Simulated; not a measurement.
# SrSc3Zn: one candidate of a structure search, part 2 of 2

Aim: relax a trial structure of SrSc3Zn and see where it ends.

DFT PBE, scalar-relativistic, plane waves, PAW.

## Step 4: Spin check on a coarse mesh

The input, input.yaml:

```yaml
crystal:
  lattice:
    - [3.6656940215, -3.7101976065, 0.0]
    - [3.6656940215, 3.7101976065, 0.0]
    - [0.0, 0.0, 5.8509543297]
  atoms:
    - { symbol: Sr, position: [0.0, 0.0, 0.0] }
    - { symbol: Sc, position: [0.0, 0.5, 0.5], spin: 1.0 }
    - { symbol: Sc, position: [0.5, 0.0, 0.5], spin: 1.0 }
    - { symbol: Sc, position: [0.0, 0.0, 0.5], spin: 1.0 }
    - { symbol: Zn, position: [0.5, 0.5, 0.0] }
basis:
  ecutwfc: 420
kpoints:
  mp_grid: { grid: [4, 4, 4] }
hamiltonian:
  xc: pbe
scf:
  occupations: { method: gaussian, width: 0.1 }
  lower_state_search: "off"
output:
  forces: true
  stress: true
  eigenvalues: true
  populations: true
magnetization:
  spin_polarized: true
```

Launch:

```sh
> dft run input.yaml --threads 1 --pin off --max-ram 2560MiB --backend cpu --events-out ev --progress --plain --runs-dir out
```

The program printed (excerpt; [...] marks lines left out):

```text
[...]
SCF converged after 18 iterations
Magnetization: 0.0000 μB (27.5000 up, 27.5000 down)
Absolute magnetization: 0.0000 μB (∫|ρ↑−ρ↓|, with the PAW one-centre terms)
Spin contamination: 0.0000 ħ² per cell (⟨S²⟩ above its minimum at these occupations)
Per-site moments (μB) at R_I (Å): [(-2.2383854984249807e-7, 1.206759330500625), (6.9654668437574835e-6, 1.0757253215140246), (6.965466843939577e-6, 1.0757253215140246), (1.2206938156831051e-5, 1.0757253215140246), (-6.907204838873137e-8, 1.51209878386875)]
Free energy (F): -13266.343905 eV
[...]
E sigma→0 (E₀):  -13266.334009 eV
Entropy (-TS):   -0.019793 eV (-3.959 meV/atom)
Fermi energy:    6.466219 eV
[...]
--- Forces (eV/Å), atoms counted from 1 ---
  atom   1  Sr    -0.00000000     0.00000000     0.00000000
  atom   2  Sc    -0.00000000     0.00000000     0.00000000
  atom   3  Sc    -0.00000000    -0.00000000     0.00000000
  atom   4  Sc     0.00000000     0.00000000     0.00000000
  atom   5  Zn     0.00000000     0.00000000     0.00000000
[...]
--- Stress (GPa, compression-positive) ---
        0.294787       0.000000       0.000000
        0.000000       0.145116       0.000000
        0.000000       0.000000      -0.040396
  P = ⅓ Tr σ = 0.1332 GPa (1.332 kbar)
--- Band table (eV; the first three rows and the last of 42) ---
[...]
--- Löwdin populations: 5 sites ---
  site symbol       q [e]    m [muB]
     0     Sr      8.9282     0.0000
     1     Sc     10.9733     0.0000
     2     Sc     10.9733     0.0000
     3     Sc     11.5187     0.0000
     4     Zn     11.4978    -0.0000
  spilling = 0.020158 (of n_electrons = 55.000000)
```

Wall time 39 s (1 thread of Arm Neoverse V1, shared host); peak memory 0.52 GiB.

Site by site:

```
atom  Löwdin electrons
 Sr1              8.93
 Sc2             10.97
 Sc3             10.97
 Sc4             11.52
 Zn5             11.50
```

The Löwdin counts miss 1.11 of the 55 electrons, which the atomic orbitals do not span, so they are no charges.

The same cell is solved with trial moments on Sc. The largest site moment that stays is 0.00 μB and the cell's total 0.00 μB. The workflow keeps spin only above 0.25 μB on a site, so the next run goes without spin.

## Step 5: Relaxation on the finer mesh

The end of the coarse run is made exact in the group found at a tolerance of 0.06 Å and reduced to its primitive cell.

The input, input.yaml:

```yaml
crystal:
  lattice:
    - [3.6656940215, -3.7101976065, 0.0]
    - [3.6656940215, 3.7101976065, 0.0]
    - [0.0, 0.0, 5.8509543297]
  atoms:
    - { symbol: Sr, position: [0.0, 0.0, 0.0] }
    - { symbol: Sc, position: [0.0, 0.5, 0.5] }
    - { symbol: Sc, position: [0.5, 0.0, 0.5] }
    - { symbol: Sc, position: [0.0, 0.0, 0.5] }
    - { symbol: Zn, position: [0.5, 0.5, 0.0] }
basis:
  ecutwfc: 420
kpoints:
  mp_grid: { grid: [8, 8, 6] }
hamiltonian:
  xc: pbe
scf:
  occupations: { method: gaussian, width: 0.1 }
output:
  forces: true
  stress: true
  eigenvalues: true
  write_density: true
  write_potential: true
  elf: true
  volumetric_format: npy
relax:
  adjacent_minimum: "off"
  f_tol: 0.01
  max_steps: 80
  cell: { stress_tol: 0.05 }
```

Launch:

```sh
> dft run input.yaml --threads 1 --pin off --max-ram 2560MiB --backend cpu --events-out ev --progress --plain --runs-dir out
```

The program printed (excerpt; [...] marks lines left out):

```text
Warning: RAYON_NUM_THREADS=1 ignored (pool sized by the plan → 1); use --threads N
[...]
Pseudopotentials: kind: paw
Pseudopotential: Sr, paw, valence charge 10, recommended cutoff 420 eV (normal), Sr.paw
Pseudopotential: Sc, paw, valence charge 11, recommended cutoff 420 eV (normal), Sc.paw
Pseudopotential: Zn, paw, valence charge 12, recommended cutoff 420 eV (normal), Zn.paw
Functional definition: PBE
[...]
Crystal: 5 atoms, lattice volume = 159.151 Å³
Basis set: ecut = 420 eV, 3111 PW (Γ), exchange–correlation on 72×72×80 points (8 copies of the dense FFT grid, shifted against one another)
Bands: 33, of which v1, the nominal top of the filled ones, is band 28 counted from 1 (27 counted from 0)
Symmetry: 8 space group operations
Space group: Cmmm (ITA 65), of the structure as read, at distance tolerance 5.4e-5 Å
k-points: 84 of 384
[...]
  atom   5  Zn    -0.00000000     0.00000000     0.00000000
[...]
--- Stress (GPa, compression-positive) ---
       -0.000306       0.000000       0.000000
        0.000000      -0.046532       0.000000
        0.000000       0.000000       0.013451
  P = ⅓ Tr σ = -0.0111 GPa (-0.111 kbar)
--- Band table (eV; the first three rows and the last of 84) ---
[...]
--- Relaxed structure (3 steps of the walk, 3 accepted, 1 SCFs on fresh bases) ---
  F+E_penalty+E_count = -13266.33820030 eV   max|allowed force component| = 1.728e-29 eV/Å   (the final SCF, on the basis selected at the relaxed cell)
  cell:  # Å, volume = 159.6940 Å³
    - [3.6867003574228203, -3.7022697936714777, 0.0]
    - [3.6867003574228203, 3.7022697936714777, 0.0]
    - [0.0, 0.0, 5.84995786610121]
  atoms:
    - { symbol: Sr, position: [3.956202568111524e-36, 6.551657242834435e-36, 0.0] }
    - { symbol: Sc, position: [0.0, 0.5, 0.5] }
    - { symbol: Sc, position: [0.5, 0.0, 0.5] }
    - { symbol: Sc, position: [-2.2313446959253374e-35, -1.9717992284530463e-35, 0.5] }
    - { symbol: Zn, position: [0.5, 0.5, 0.0] }
```

Wall time 2.6 min (1 thread of Arm Neoverse V1, shared host); peak memory 0.63 GiB.

Relaxation path:

```csv
step,E - E(step 1) (eV/cell),largest force component (eV/Å),pressure (GPa),volume (Å³)
1,0.0000,0.0000,0.07,159.15
2,-0.0002,0.0000,0.03,159.43
3,-0.0004,0.0000,-0.01,159.69
4,-0.0005,0.0000,-0.01,159.69
```

Step 1 is the start. Step 4 repeats the geometry before it on a plane-wave basis chosen anew for that cell, so its energy need not be comparable with the rows above.

Lengths and angles in the start's conventional setting:

|  | before | after | change |
| --- | --- | --- | --- |
| a (Å) | 7.331 | 7.373 | +0.6 % |
| b (Å) | 7.420 | 7.405 | -0.2 % |
| c (Å) | 5.851 | 5.850 | 0.0 % |
| volume (Å³/atom) | 31.83 | 31.94 | +0.3 % |
| shortest distance (Å) | 2.608 | 2.612 | +0.2 % |
| space group (0.01 Å) | Cmmm | Cmmm | same |

The run keeps the 8 symmetry operations of the start, so it could not have lowered the symmetry.

The maps below are laid out on this run's own conventional cell (a, b, c = 7.373, 7.405, 5.850 Å).

Density in a lattice plane of the grid's cell (edges 7.37 and 5.85 Å, at 0.000 of the third edge), which holds Sr and Sc and Zn.

Ten even steps from ' ' (0.03 e/Å³) to '@' (37.38 e/Å³):
```
                      ..--..                    
                                                
                                                
                                                
                                                
                                                
....                                          ..
::..                                          ..
....                                          ..
                                                
                                                
                                                
                                                
                                                
                      ..--..                    
                      ==@@==                    
```
Columns run along the first of these edges and rows up along the second, over one cell in 24 and 16 even steps from the bottom left corner. Atoms in the plane (fractional): Sr at (0.00, 0.00), Sc at (0.00, 0.50), Zn at (0.50, 0.00).

ELF in the same plane.

Ten even steps from '0' (0.00) to '9' (0.86):
```
589820133210001233102898
998411233222122233211489
542123443322222334432124
001356654333333345665310
001367765333333356776310
663247775332223357774236
577325765322222356752377
048425665322222356652484
577325765322222356752377
663247775332223357774236
001367765333333356776310
001356654333333345665310
542123443322222334432124
998411233222122233211489
589820133210001233102898
049930132210001223103994
```
Columns run along the first of these edges and rows up along the second, over one cell in 24 and 16 even steps from the bottom left corner. Atoms in the plane (fractional): Sr at (0.00, 0.00), Sc at (0.00, 0.50), Zn at (0.50, 0.00).

Both are smooth fields of the valence electrons: close to the nuclei they are not physical.

Maxima of ELF outside the ion cores: 0.69 between the atoms, 2.0 Å from Sc.

## Step 6: Outcome

What follows sums up all 2 parts. Changes of volume or cell count from the first structure of part 1.

| quantity | value |
| --- | --- |
| symmetry at the end (tolerance 0.05 Å) | space group P4/mmm (No. 123) |
| conventional cell | a = 5.225 Å, b = 5.225 Å, c = 5.850 Å, α = 90.00°, β = 90.00°, γ = 90.00° |
| volume | 31.94 Å³/atom |
| energy over the elements | +0.87 eV/atom |
| gap on the mesh | none (metal) |

The symmetry goes from space group Cmmm (No. 65) to space group P4/mmm (No. 123) (read at 0.05 Å; 0.001 Å gives Cmmm (No. 65)), and the volume per atom grows by 38.4 % from the first guess. With a positive formation energy it can't be a ground state. No finished test with a distortion of lower symmetry is shown, so the end may be a saddle point. Other magnetic orders were not searched.
